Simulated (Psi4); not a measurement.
# M06-L/def2-SVP run of C2H3ClSi (SMILES ClC1=C[SiH2]1)

Aim: the vertical singlet–triplet gap of C2H3ClSi at M06-L/def2-SVP, from 2 runs. 

Program for the calculation: Psi4 1.11.

## (1) The structure to begin with

The species is C2H3ClSi (7 atoms), meant as a singlet with charge 0. As SMILES, `ClC1=C[SiH2]1`. The coordinates come from a PBE0-D4/def2-TZVP relaxation.

Bond lengths: Cl1–C2 1.700 Å, C2–C3 1.327 Å, C2–Si4 1.804 Å, C3–Si4 1.819 Å, C3–H5 1.082 Å, Si4–H6 1.482 Å, Si4–H7 1.482 Å. Some angles: Cl1–C2–C3 135.8°, Cl1–C2–Si4 155.1°, C3–C2–Si4 69.2°, C2–C3–Si4 67.9°, C2–Si4–C3 43.0°, C2–C3–H5 137.0°, Si4–C3–H5 155.1°, C2–Si4–H6 121.6°, C2–Si4–H7 121.6°, C3–Si4–H6 121.6°.

## (2) A single-point energy at M06-L/def2-SVP

job.dat reads:

```
memory 1600 mb

molecule {
  0 1
  Cl
  C 1 R2
  C 2 R3 1 A3
  Si 2 R4 3 A4 1 D4
  H 3 R5 2 A5 1 D5
  H 4 R6 2 A6 3 D6
  H 4 R7 6 A7 2 D7

  R2 = 1.700178
  R3 = 1.326522
  A3 = 135.75685
  R4 = 1.803695
  A4 = 69.15107
  D4 = -179.99348
  R5 = 1.081908
  A5 = 137.03582
  D5 = -0.01735
  R6 = 1.482168
  A6 = 121.61847
  D6 = -104.00628
  R7 = 1.482195
  A7 = 111.42705
  D7 = 154.5628
  symmetry c1
}

set {
  puream               true
  e_convergence        1e-09
  d_convergence        1e-08
  scf_type             pk
  dft_radial_points    99
  dft_spherical_points 590
}

result, w = energy("m06-l/def2-SVP", return_wfn=True)
oeprop(w, "WIBERG_LOWDIN_INDICES", "LOWDIN_CHARGES", "MULLIKEN_CHARGES")
print_variables()
```

Command:

```
psi4 -i job.dat -o job.out -n 1
```

job.out:

```text
Psi4 1.11 release

   => Loading Basis Set <=

    Name: DEF2-SVP
    Role: ORBITAL
    Keyword: BASIS

         ---------------------------------------------------------
                                   SCF
                              RKS Reference
                        1 Threads,   1525 MiB Core
         ---------------------------------------------------------

  ==> Geometry <==

    Molecular point group: c1
    Full point group: C1

    Geometry (in Angstrom), charge = 0, multiplicity = 1:

       Center              X                  Y                   Z               Mass
    ------------   -----------------  -----------------  -----------------  -----------------
         CL          -0.000063515781    -0.120859823052    -1.735615063187    34.968852682000
         C           -0.000063515781    -0.120859823052    -0.035437063187    12.000000000000
         C           -0.000063515781    -1.046380612756     0.914863880888    12.000000000000
         SI           0.000128297038     0.638786501922     1.600488692215    27.976926534650
         H           -0.000286800582    -2.127003691495     0.967576614687     1.007825032230
         H           -1.224403889214     1.243209072634     2.176697214426     1.007825032230
         H            1.224845573764     1.242916023870     2.176680614083     1.007825032230

  Running in c1 symmetry.

  Rotational constants: A =      0.53782  B =      0.08216  C =      0.07314 [cm^-1]
  Rotational constants: A =  16123.40430  B =   2463.19331  C =   2192.80993 [MHz]
  Nuclear repulsion =  179.922319628829285

  Charge       = 0
  Multiplicity = 1
  Electrons    = 46
  Nalpha       = 23
  Nbeta        = 23

  ==> Algorithm <==

  SCF Algorithm Type is PK.
  DIIS enabled.
  MOM disabled.
  Fractional occupation disabled.
  Guess Type is SAD.
  Energy threshold   = 1.00e-09
  Density threshold  = 1.00e-08
  Integral threshold = 1.00e-12

  ==> Primary Basis <==

  Basis Set: DEF2-SVP
    Blend: DEF2-SVP
    Number of shells: 37
    Number of basis functions: 79
    Number of Cartesian functions: 83
    Spherical Harmonics?: true
    Max angular momentum: 2

  ==> DFT Potential <==

   => LibXC <=

    Version 7.1.2

   => Composite Functional: M06-L <=

    M06-L Meta-GGA XC Functional

    Deriv               =              1
    GGA                 =           TRUE
    Meta                =           TRUE

    Exchange Hybrid     =          FALSE
    MP2 Hybrid          =          FALSE

   => Exchange Functionals <=

    1.0000   XC_MGGA_X_M06_L

   => Correlation Functionals <=

    1.0000   XC_MGGA_C_M06_L

   => LibXC Density Thresholds  <==

    XC_MGGA_C_M06_L:  1.00E-12
    XC_MGGA_X_M06_L:  1.00E-15

   => Molecular Quadrature <=

    Radial Scheme          =       TREUTLER
    Pruning Scheme         =           NONE
    Nuclear Scheme         =       TREUTLER

    Blocking Scheme        =         OCTREE
    BS radius alpha        =              1
    Pruning alpha          =              1
    Radial Points          =             99
    Spherical Points       =            590
    Total Points           =         386698
    Total Blocks           =           2824
    Max Points             =            256
    Max Functions          =             77
    Weights Tolerance      =       1.00E-15

  ==> Integral Setup <==

  Using in-core PK algorithm.
   Calculation information:
      Number of atoms:                   7
      Number of AO shells:              37
      Number of primitives:             75
      Number of atomic orbitals:        83
      Number of basis functions:        79

      Integral cutoff                 1.00e-12
      Number of threads:                 1

  Performing in-core PK
  Using 9988760 doubles for integral storage.
  We computed 223668 shell quartets total.
  Whereas there are 247456 unique shell quartets.

  ==> DiskJK: Disk-Based J/K Matrices <==

    J tasked:                  Yes
    K tasked:                   No
    wK tasked:                  No
    Memory [MiB]:              297
    Schwarz Cutoff:          1E-12

  Cached 33.4% of DFT collocation blocks in 0.578 [GiB].

  Minimum eigenvalue in the overlap matrix is 2.3200103076E-03.
  Reciprocal condition number of the overlap matrix is 4.6023617851E-04.
    Using symmetric orthogonalization.

  ==> Pre-Iterations <==

  SCF Guess: Superposition of Atomic Densities via on-the-fly atomic UHF (no occupation information).

   -------------------------
    Irrep   Nso     Nmo
   -------------------------
     A         79      79
   -------------------------
    Total      79      79
   -------------------------

  ==> Iterations <==

                        Total Energy        Delta E     RMS |[F,P]|

   @RKS iter SAD:  -827.22269750923022   -8.27223e+02   0.00000e+00
   @RKS iter   1:  -826.98612433233654    2.36573e-01   9.74845e-03 ADIIS/DIIS
   @RKS iter   2:  -826.25139711469285    7.34727e-01   1.60405e-02 ADIIS/DIIS
   @RKS iter   3:  -827.32761404019845   -1.07622e+00   1.24283e-03 ADIIS/DIIS
   @RKS iter   4:  -827.33079118360581   -3.17714e-03   9.99550e-04 ADIIS/DIIS
   @RKS iter   5:  -827.33510348785182   -4.31230e-03   1.90473e-04 ADIIS/DIIS
   @RKS iter   6:  -827.33517825748572   -7.47696e-05   1.19204e-04 ADIIS/DIIS
   @RKS iter   7:  -827.33521952330943   -4.12658e-05   3.54558e-05 DIIS
   @RKS iter   8:  -827.33522422148360   -4.69817e-06   7.33473e-06 DIIS
   @RKS iter   9:  -827.33522448692770   -2.65444e-07   1.05327e-06 DIIS
   @RKS iter  10:  -827.33522449278985   -5.86215e-09   1.62599e-07 DIIS
   @RKS iter  11:  -827.33522449291263   -1.22782e-10   3.33503e-08 DIIS
   @RKS iter  12:  -827.33522449292036   -7.73070e-12   9.42573e-09 DIIS
  Energy and wave function converged.

  ==> Post-Iterations <==

   Electrons on quadrature grid:
      Ntotal   =   46.0000000468 ; deviation = 4.676e-08

    Orbital Energies [Eh]
    ---------------------

    Doubly Occupied:

       1A   -101.152691     2A    -65.827331     3A    -10.119088
       4A    -10.078635     5A     -9.422200     6A     -7.135436
       7A     -7.124812     8A     -7.123541     9A     -5.265642
      10A     -3.577449    11A     -3.576410    12A     -3.574545
      13A     -0.843478    14A     -0.753712    15A     -0.515339
      16A     -0.491259    17A     -0.440910    18A     -0.370720
      19A     -0.357310    20A     -0.325376    21A     -0.281715
      22A     -0.254139    23A     -0.247211

    Virtual:

      24A     -0.037962    25A     -0.027490    26A      0.041081
      27A      0.044776    28A      0.066042    29A      0.107691
      30A      0.132331    31A      0.183897    32A      0.271013
      33A      0.328999    34A      0.353004    35A      0.377156
      36A      0.414112    37A      0.420313    38A      0.450068
      39A      0.496359    40A      0.506904    41A      0.547951
      42A      0.577840    43A      0.583973    44A      0.591911
      45A      0.614241    46A      0.635317    47A      0.677631
      48A      0.739950    49A      0.743535    50A      0.746180
      51A      0.769539    52A      0.793773    53A      0.842978
      54A      0.875876    55A      0.877483    56A      0.953008
      57A      0.978857    58A      1.054407    59A      1.089546
      60A      1.274200    61A      1.375638    62A      1.425541
      63A      1.554155    64A      1.569938    65A      1.594232
      66A      1.648964    67A      1.673745    68A      1.817537
      69A      1.837290    70A      2.016807    71A      2.036861
      72A      2.047176    73A      2.176193    74A      2.306842
      75A      2.335377    76A      2.413774    77A      2.470297
      78A      2.749427    79A      3.092593

    Final Occupation by Irrep:
              A
    DOCC [    23 ]
    NA   [    23 ]
    NB   [    23 ]

  @RKS Final Energy:  -827.33522449292036

   => Energetics <=

    Nuclear Repulsion Energy =            179.9223196288292854
    One-Electron Energy =               -1498.0124396199162220
    Two-Electron Energy =                 551.8892609355533523
    DFT Exchange-Correlation Energy =     -61.1343654373866343
    Empirical Dispersion Energy =           0.0000000000000000
    VV10 Nonlocal Energy =                  0.0000000000000000
    Total Energy =                       -827.3352244929203607

Computation Completed

Properties will be evaluated at   0.000000,   0.000000,   0.000000 [a0]

Properties computed using the SCF density matrix

 Multipole Moments:

 ------------------------------------------------------------------------------------
     Multipole            Electronic (a.u.)      Nuclear  (a.u.)        Total (a.u.)
 ------------------------------------------------------------------------------------

 L = 1.  Multiply by 2.5417464519 to convert [e a0] to [Debye]
 Dipole X            :         -0.0002218            0.0002061           -0.0000157
 Dipole Y            :         -0.5205936            0.4612308           -0.0593628
 Dipole Z            :         -6.1382856            6.6119646            0.4736789
 Magnitude           :                                                    0.4773842

 ------------------------------------------------------------------------------------

	total time  =         22 seconds =       0.37 minutes

Properties will be evaluated at   0.000000,   0.000000,   0.000000 [a0]
OEProp: No title given, name of density matrix used for the following properties is 'SCF density'
  Mulliken Charges: (a.u.)
   Center  Symbol    Alpha    Beta     Spin     Total
       1    CL     8.56830  8.56830  0.00000 -0.13659
       2     C     3.00494  3.00494  0.00000 -0.00987
       3     C     3.09840  3.09840  0.00000 -0.19680
       4    SI     6.78831  6.78831  0.00000  0.42338
       5     H     0.46451  0.46451  0.00000  0.07097
       6     H     0.53777  0.53777  0.00000 -0.07554
       7     H     0.53777  0.53777  0.00000 -0.07555

   Total alpha = 23.00000, Total beta = 23.00000, Total charge =  0.00000

  Lowdin Charges: (a.u.)
   Center  Symbol    Alpha    Beta     Spin     Total
       1    CL     8.43746  8.43746  0.00000  0.12508
       2     C     3.12764  3.12764  0.00000 -0.25527
       3     C     3.07692  3.07692  0.00000 -0.15384
       4    SI     6.77312  6.77312  0.00000  0.45376
       5     H     0.48731  0.48731  0.00000  0.02538
       6     H     0.54878  0.54878  0.00000 -0.09755
       7     H     0.54878  0.54878  0.00000 -0.09755

  Total alpha = 23.00000, Total beta = 23.00000, Total charge =  0.00000

  Wiberg Bond Indices using Orthogonal Lowdin Orbitals:

  Irrep: 1 Size: 7 x 7

                 1                   2                   3                   4                   5

    1     0.00000000000000     1.31603185430784     0.17170549903148     0.11817630982107     0.00994104266877
    2     1.31603185430784     0.00000000000000     1.90781794081601     1.11037054903310     0.07478548034392
    3     0.17170549903148     1.90781794081601     0.00000000000000     1.11311010709259     0.95373925392152
    4     0.11817630982107     1.11037054903310     1.11311010709259     0.00000000000000     0.06066239176384
    5     0.00994104266877     0.07478548034392     0.95373925392152     0.06066239176384     0.00000000000000
    6     0.00286881137757     0.02377202481755     0.02560374728035     0.95580990022985     0.00122433417882
    7     0.00286870025631     0.02377025640727     0.02560528533154     0.95580724481066     0.00122446742005

                 6                   7

    1     0.00286881137757     0.00286870025631
    2     0.02377202481755     0.02377025640727
    3     0.02560374728035     0.02560528533154
    4     0.95580990022985     0.95580724481066
    5     0.00122433417882     0.00122446742005
    6     0.00000000000000     0.02243620371322
    7     0.02243620371322     0.00000000000000

  Atomic Valences:

 #  #
 Irrep: 1
      1:    1.621592217463033
      2:    4.456548105725697
      3:    4.197581833473491
      4:    4.313936502751115
      5:    1.101576970296926
      6:    1.031715021597356
      7:    1.031712157939050

  Variable Map:
  ----------------------------------------------------------------------------
  "CURRENT ENERGY"              =>    -827.335224492920
  "CURRENT REFERENCE ENERGY"    =>    -827.335224492920
  "DD SOLVATION ENERGY"         =>       0.000000000000
  "DFT FUNCTIONAL TOTAL ENERGY" =>    -827.335224492920
  "DFT TOTAL ENERGY"            =>    -827.335224492920
  "DFT VV10 ENERGY"             =>       0.000000000000
  "DFT XC ENERGY"               =>     -61.134365437387
  "GRID ELECTRONS ALPHA"        =>      23.000000023382
  "GRID ELECTRONS BETA"         =>      23.000000023382
  "GRID ELECTRONS TOTAL"        =>      46.000000046763
  "NUCLEAR REPULSION ENERGY"    =>     179.922319628829
  "ONE-ELECTRON ENERGY"         =>   -1498.012439619916
  "PCM POLARIZATION ENERGY"     =>       0.000000000000
  "PE ENERGY"                   =>       0.000000000000
  "SCF ITERATION ENERGY"        =>    -827.335224492920
  "SCF ITERATIONS"              =>      12.000000000000
  "SCF TOTAL ENERGY"            =>    -827.335224492920
  "TWO-ELECTRON ENERGY"         =>     551.889260935553
  "XC GRID RADIAL POINTS"       =>      99.000000000000
  "XC GRID SPHERICAL POINTS"    =>     590.000000000000
  "XC GRID TOTAL POINTS"        =>  386698.000000000000

  Array Variable Map:
  ----------------------------------------------------------------------------
  "CURRENT DIPOLE"              =>      -0.000015676585 ... 0.473678942367 1 by 3
  "SCF DIPOLE"                  =>      -0.000015676585 ... 0.473678942367 1 by 3
  "SCF TOTAL ENERGIES"          =>    -827.222697509230 ... -827.335224492920 1 by 13

    Psi4 run time: 0:00:22.29
```

Run time: 23 s. Hardware: 1 thread of Intel Xeon Platinum 8488C (Sapphire Rapids), shared host; peak memory 0.9 GiB.

[end of part 1 of 2]
